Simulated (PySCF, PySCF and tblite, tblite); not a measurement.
# C₅H₈F₂SeSi: conformers and averaged spectra, part 3 of 4

PySCF and tblite. Atoms count from 0. The steps go on from the part before.

## 4. GFN2-xTB relaxation, conformer 5

What the job is given:

```
{"job": {"xc": "GFN2-xTB", "basis": "xTB", "kind": "relax"}, "charge": 0, "multiplicity": 1}
F      1.953000     1.546500    -0.882600
C      2.628700     0.388200    -0.615000
F      3.872400     0.417200    -1.230400
Se     1.623500    -1.139600    -1.267800
C      0.207500    -0.817700     0.002600
C     -0.961200    -0.052600    -0.022700
Si    -1.762900     1.057000    -1.255800
C     -1.272900    -0.477400     1.376300
C     -0.078000    -1.270300     1.388800
H      2.782300     0.292800     0.494700
H     -1.861100     2.410200    -0.699000
H     -0.962500     1.076800    -2.480600
H     -3.115800     0.548900    -1.542300
H     -1.254100     0.370900     2.082100
H     -2.212800    -1.081700     1.414600
H      0.676900    -0.898300     2.121600
H     -0.269900    -2.358900     1.440500
```

Standard output:

```text
step      E/eV     max force
  0    -791.17509    4.227
  1    -791.51430    1.404
  2    -791.56749    0.593
  3    -791.61290    0.441
  4    -791.63964    0.350
  5    -791.65779    0.193
  6    -791.66273    0.147
  7    -791.66653    0.146
  8    -791.66879    0.097
  9    -791.67016    0.101
 10    -791.67094    0.079
 11    -791.67151    0.061
 12    -791.67191    0.056
 13    -791.67223    0.041
 14    -791.67250    0.053
 15    -791.67276    0.050
 16    -791.67299    0.039
 17    -791.67299    0.039
 18    -791.67310    0.028
 19    -791.67330    0.025
 20    -791.67337    0.024
 21    -791.67348    0.021
 22    -791.67355    0.028
 23    -791.67363    0.029
 24    -791.67372    0.030
 25    -791.67383    0.036
 26    -791.67394    0.031
 27    -791.67404    0.029
 28    -791.67412    0.029
 29    -791.67420    0.021
 30    -791.67427    0.020
 31    -791.67432    0.017
 32    -791.67436    0.019
 33    -791.67439    0.016
 34    -791.67443    0.013
 35    -791.67446    0.011
 36    -791.67448    0.012
 37    -791.67450    0.012
 38    -791.67453    0.014
 39    -791.67457    0.015
 40    -791.67460    0.016
 41    -791.67463    0.016
 42    -791.67465    0.011
 43    -791.67466    0.009
 44    -791.67467    0.006
 45    -791.67468    0.009
 46    -791.67469    0.009
 47    -791.67470    0.009
 48    -791.67471    0.008
 49    -791.67472    0.006
 50    -791.67473    0.006
 51    -791.67473    0.005
 52    -791.67474    0.006
 53    -791.67474    0.006
 54    -791.67475    0.006
 55    -791.67476    0.006
 56    -791.67476    0.005
 57    -791.67477    0.004
 58    -791.67477    0.004
 59    -791.67477    0.004
```

The energy fell by 0.500 eV, and the atoms moved 0.07 Å (root mean square).

GFN2-xTB relaxation, conformer 6:

What the job is given:

```
{"job": {"xc": "GFN2-xTB", "basis": "xTB", "kind": "relax"}, "charge": 0, "multiplicity": 1}
F      2.896700    -0.180500    -1.085500
C      2.642100     0.673000    -0.078700
F      3.810200     1.189500     0.318700
Se     1.790300    -0.281100     1.438700
C      0.204500    -0.669600     0.434800
C     -0.928900     0.014800     0.215500
Si    -1.625900     1.660700     0.785700
C     -1.468000    -1.079400    -0.685900
C     -0.158100    -1.854800    -0.414900
H      1.991200     1.475900    -0.456400
H     -0.611700     2.715300     0.528600
H     -2.846900     1.905500    -0.019400
H     -1.939600     1.570100     2.231600
H     -2.368200    -1.563100    -0.312900
H     -1.615600    -0.779700    -1.721300
H     -0.276500    -2.794100     0.122000
H      0.479000    -2.013600    -1.283400
```

Standard output:

```text
step      E/eV     max force
  0    -791.65813    0.365
  1    -791.66339    0.258
  2    -791.66824    0.159
  3    -791.66862    0.120
  4    -791.66904    0.062
  5    -791.66909    0.028
  6    -791.66913    0.018
  7    -791.66915    0.011
  8    -791.66916    0.010
  9    -791.66917    0.008
 10    -791.66918    0.006
 11    -791.66918    0.007
 12    -791.66919    0.007
 13    -791.66919    0.007
 14    -791.66919    0.005
 15    -791.66920    0.004
```

The energy fell by 0.011 eV, and the atoms moved 0.01 Å (root mean square).

## 5. Shieldings, conformer 1: PBE0/6-31G*

What the job is given:

```
{"job": {"xc": "PBE0", "basis": "6-31G*", "kind": "nmr", "pop": true}, "charge": 0, "multiplicity": 1}
F      2.530768     1.124419    -1.730732
C      2.830117    -0.069301    -1.191670
F      2.352367    -1.006040    -2.028114
Se     2.029314    -0.252891     0.602470
C      0.221672    -0.022072     0.065276
C     -0.935108    -0.025531     0.748459
Si    -1.365594    -0.249489     2.551109
C     -1.735522     0.225104    -0.515184
C     -0.394149     0.226799    -1.283378
H      3.922145    -0.170474    -1.123942
H     -0.096627    -0.464829     3.253267
H     -2.045092     0.955429     3.035119
H     -2.258067    -1.403249     2.690949
H     -2.413011    -0.581546    -0.788691
H     -2.269318     1.173359    -0.531897
H     -0.274513    -0.577929    -2.007466
H     -0.129310     1.174932    -1.749282
```

Standard output:

```text
coarse grid: 70024 points
cycle   1  E = -3084.7359457493  dE =  3.593e-01  |g| = 7.757e-01  |ddm| = 4.043e+00
cycle   2  E = -3084.5877578165  dE =  1.482e-01  |g| = 1.184e+00  |ddm| = 1.355e+00
cycle   3  E = -3084.8525230019  dE = -2.648e-01  |g| = 7.078e-02  |ddm| = 8.837e-01
cycle   4  E = -3084.8532241733  dE = -7.012e-04  |g| = 5.383e-02  |ddm| = 1.395e-01
cycle   5  E = -3084.8539518803  dE = -7.277e-04  |g| = 1.448e-02  |ddm| = 6.121e-02
cycle   6  E = -3084.8540003841  dE = -4.850e-05  |g| = 4.751e-03  |ddm| = 1.654e-02
cycle   7  E = -3084.8540055588  dE = -5.175e-06  |g| = 7.810e-04  |ddm| = 4.828e-03
final grid: 147224 points
cycle   8  E = -3084.8540144484  dE =  5.203e-08  |g| = 1.015e-03  |ddm| = 2.810e-03
cycle   9  E = -3084.8540141608  dE =  2.877e-07  |g| = 1.476e-03  |ddm| = 2.733e-03
cycle  10  E = -3084.8540147080  dE = -5.472e-07  |g| = 1.591e-04  |ddm| = 1.605e-03
cycle  11  E = -3084.8540147143  dE = -6.256e-09  |g| = 2.973e-05  |ddm| = 1.591e-04
cycle  12  E = -3084.8540147145  dE = -2.301e-10  |g| = 8.270e-06  |ddm| = 4.384e-05
converged SCF energy = -3084.8540147145

GIAO shielding tensors (ppm)
atom      isotropic    diamagn.    paramagn.     s11        s22        s33       span
  0 F      284.777     476.516    -191.739    181.185    311.528    361.619    180.433
  1 C       68.617     235.494    -166.877     34.580     85.047     86.223     51.643
  2 F      284.592     476.502    -191.910    181.077    311.579    361.121    180.044
  3 Se    1428.197    2999.136   -1570.939    971.617   1538.974   1773.999    802.383
  4 C       41.569     253.979    -212.410    -55.239     49.791    130.155    185.394
  5 C       61.570     251.926    -190.356    -29.003     57.456    156.258    185.261
  6 Si     473.747     884.782    -411.034    455.095    470.312    495.835     40.741
  7 C      161.992     254.900     -92.907    150.589    162.061    173.327     22.738
  8 C      156.414     254.226     -97.812    146.047    147.311    175.882     29.835
  9 H       24.837      24.039       0.798     21.906     22.701     29.905      7.999
 10 H       28.030      30.638      -2.608     23.944     28.910     31.235      7.291
 11 H       28.135      29.766      -1.630     24.927     26.264     33.215      8.287
 12 H       28.137      29.767      -1.630     24.925     26.267     33.220      8.294
 13 H       29.655      31.336      -1.681     26.403     28.112     34.449      8.046
 14 H       29.658      31.325      -1.666     26.403     28.111     34.460      8.057
 15 H       29.090      32.154      -3.064     24.951     29.949     32.370      7.419
 16 H       29.089      32.136      -3.047     24.956     29.942     32.369      7.413
```

It took 25 s on 1 thread of Arm Neoverse V2, shared host; peak memory 0.85 GiB.

This run: HOMO -6.20 eV, LUMO -0.05 eV; dipole 0.53 D.

## 6. Shieldings, conformer 2: PBE0/6-31G*

What the job is given:

```
{"job": {"xc": "PBE0", "basis": "6-31G*", "kind": "nmr", "pop": false}, "charge": 0, "multiplicity": 1}
F      3.168486    -0.844292     0.431956
C      2.988410     0.215653    -0.375277
F      4.143046     0.891837    -0.414950
Se     1.575885     1.404114     0.335423
C      0.163599     0.189473    -0.025121
C     -1.145197     0.195759     0.278845
Si    -2.255894     1.390970     1.188013
C     -1.361794    -1.139786    -0.405666
C      0.146134    -1.130369    -0.749620
H      2.745475    -0.149584    -1.384380
H     -2.870265     0.697426     2.322604
H     -1.407133     2.500152     1.629386
H     -3.301713     1.853884     0.271423
H     -1.668624    -1.944345     0.259625
H     -2.024506    -1.105997    -1.268428
H      0.729076    -1.926298    -0.287883
H      0.368017    -1.086566    -1.815860
```

Standard output:

```text
coarse grid: 70024 points
cycle   1  E = -3084.7343035936  dE =  3.579e-01  |g| = 7.791e-01  |ddm| = 4.032e+00
cycle   2  E = -3084.5840671443  dE =  1.502e-01  |g| = 1.194e+00  |ddm| = 1.377e+00
cycle   3  E = -3084.8512696832  dE = -2.672e-01  |g| = 8.123e-02  |ddm| = 8.945e-01
cycle   4  E = -3084.8521201369  dE = -8.505e-04  |g| = 6.199e-02  |ddm| = 1.484e-01
cycle   5  E = -3084.8530817434  dE = -9.616e-04  |g| = 1.398e-02  |ddm| = 6.469e-02
cycle   6  E = -3084.8531284316  dE = -4.669e-05  |g| = 4.174e-03  |ddm| = 1.630e-02
cycle   7  E = -3084.8531322844  dE = -3.853e-06  |g| = 7.997e-04  |ddm| = 4.396e-03
final grid: 147224 points
cycle   8  E = -3084.8531498595  dE =  5.815e-08  |g| = 1.040e-03  |ddm| = 2.429e-03
cycle   9  E = -3084.8531495951  dE =  2.645e-07  |g| = 1.490e-03  |ddm| = 2.770e-03
cycle  10  E = -3084.8531501207  dE = -5.257e-07  |g| = 1.275e-04  |ddm| = 1.586e-03
cycle  11  E = -3084.8531501249  dE = -4.193e-09  |g| = 2.787e-05  |ddm| = 1.487e-04
cycle  12  E = -3084.8531501251  dE = -1.801e-10  |g| = 8.720e-06  |ddm| = 3.730e-05
converged SCF energy = -3084.8531501251

GIAO shielding tensors (ppm)
atom      isotropic    diamagn.    paramagn.     s11        s22        s33       span
  0 F      275.720     473.671    -197.950    197.897    292.101    337.163    139.266
  1 C       70.357     247.386    -177.029     42.532     81.228     87.310     44.778
  2 F      305.899     465.977    -160.078    213.490    322.557    381.651    168.161
  3 Se    1453.835    2998.647   -1544.811   1017.612   1556.645   1787.249    769.638
  4 C       42.202     254.261    -212.060    -56.572     51.099    132.077    188.649
  5 C       60.768     251.709    -190.941    -33.033     58.853    156.484    189.517
  6 Si     473.991     884.718    -410.727    456.033    470.759    495.179     39.146
  7 C      162.805     254.417     -91.611    150.522    164.625    173.270     22.749
  8 C      159.332     254.846     -95.514    148.430    152.144    177.422     28.993
  9 H       24.729      29.001      -4.272     22.194     23.999     27.994      5.801
 10 H       28.138      29.764      -1.626     24.917     26.275     33.221      8.303
 11 H       28.025      30.571      -2.546     23.979     28.851     31.246      7.267
 12 H       28.157      29.680      -1.523     24.966     26.268     33.237      8.271
 13 H       29.682      31.263      -1.581     26.474     28.069     34.502      8.027
 14 H       29.682      31.123      -1.441     26.416     28.041     34.590      8.175
 15 H       29.325      32.223      -2.898     25.204     29.913     32.858      7.654
 16 H       29.444      32.069      -2.625     25.704     29.381     33.247      7.543
```

Run time: 22 s. Hardware: 1 thread of Arm Neoverse V2, shared host; peak memory 0.78 GiB.

This run: HOMO -6.24 eV, LUMO -0.22 eV; dipole 2.22 D.

## 7. Shieldings, conformer 3: PBE0/6-31G*

What the job is given:

```
{"job": {"xc": "PBE0", "basis": "6-31G*", "kind": "nmr", "pop": false}, "charge": 0, "multiplicity": 1}
F      2.404698     0.427192     0.934969
C      2.556948     0.938060    -0.295114
F      1.997207     2.158756    -0.293692
Se     1.732124    -0.243579    -1.643490
C      0.100333    -0.673132    -0.757010
C     -0.733408    -0.062212     0.102594
Si    -0.897207     1.593686     0.967613
C     -1.637148    -1.280877     0.154519
C     -0.671985    -1.959277    -0.842695
H      3.629893     1.041892    -0.514486
H     -2.247622     1.597600     1.536943
H      0.095636     1.703870     2.035302
H     -0.753754     2.663908    -0.017966
H     -1.690121    -1.759981     1.129928
H     -2.642731    -1.110000    -0.224803
H     -0.151120    -2.837434    -0.463707
H     -1.098740    -2.186443    -1.818815
```

Standard output:

```text
coarse grid: 70024 points
cycle   1  E = -3084.7363987389  dE =  3.575e-01  |g| = 7.637e-01  |ddm| = 4.039e+00
cycle   2  E = -3084.5944830079  dE =  1.419e-01  |g| = 1.166e+00  |ddm| = 1.345e+00
cycle   3  E = -3084.8506005606  dE = -2.561e-01  |g| = 5.866e-02  |ddm| = 8.590e-01
cycle   4  E = -3084.8511930430  dE = -5.925e-04  |g| = 4.122e-02  |ddm| = 1.273e-01
cycle   5  E = -3084.8516160993  dE = -4.231e-04  |g| = 1.538e-02  |ddm| = 5.527e-02
cycle   6  E = -3084.8516711688  dE = -5.507e-05  |g| = 4.504e-03  |ddm| = 1.695e-02
cycle   7  E = -3084.8516756200  dE = -4.451e-06  |g| = 8.586e-04  |ddm| = 4.408e-03
final grid: 147224 points
cycle   8  E = -3084.8516834213  dE =  1.553e-07  |g| = 1.242e-03  |ddm| = 2.609e-03
cycle   9  E = -3084.8516828225  dE =  5.989e-07  |g| = 1.969e-03  |ddm| = 3.339e-03
cycle  10  E = -3084.8516838016  dE = -9.791e-07  |g| = 2.159e-04  |ddm| = 2.040e-03
cycle  11  E = -3084.8516838134  dE = -1.178e-08  |g| = 2.611e-05  |ddm| = 2.146e-04
cycle  12  E = -3084.8516838136  dE = -2.183e-10  |g| = 7.762e-06  |ddm| = 4.584e-05
converged SCF energy = -3084.8516838136

GIAO shielding tensors (ppm)
atom      isotropic    diamagn.    paramagn.     s11        s22        s33       span
  0 F      290.889     478.252    -187.363    179.123    313.379    380.164    201.041
  1 C       71.644     235.264    -163.620     37.588     87.168     90.177     52.590
  2 F      284.925     477.071    -192.147    186.441    318.954    349.379    162.938
  3 Se    1455.320    2997.821   -1542.500    945.000   1505.238   1915.723    970.723
  4 C       47.458     252.933    -205.475    -51.305     60.972    132.707    184.012
  5 C       51.704     250.820    -199.116    -41.478     44.481    152.108    193.586
  6 Si     468.347     885.075    -416.728    445.331    473.193    486.518     41.187
  7 C      160.407     253.819     -93.411    146.985    160.787    173.451     26.466
  8 C      157.431     255.742     -98.310    145.063    150.048    177.183     32.120
  9 H       24.821      24.162       0.659     21.517     22.994     29.953      8.436
 10 H       28.300      30.608      -2.308     24.744     27.088     33.068      8.324
 11 H       28.101      31.514      -3.413     24.532     27.821     31.951      7.419
 12 H       28.076      31.228      -3.151     24.802     27.319     32.108      7.307
 13 H       29.623      31.101      -1.478     26.720     28.063     34.085      7.366
 14 H       29.657      30.795      -1.138     26.385     28.072     34.514      8.129
 15 H       29.517      30.920      -1.403     26.434     28.222     33.895      7.461
 16 H       29.519      30.542      -1.023     26.187     28.294     34.076      7.890
```

It took 23 s on 1 thread of Arm Neoverse V2, shared host; peak memory 0.89 GiB.

Key values: HOMO -6.31 eV, LUMO -0.42 eV; dipole 0.99 D.

(Continued in part 4 of 4.)
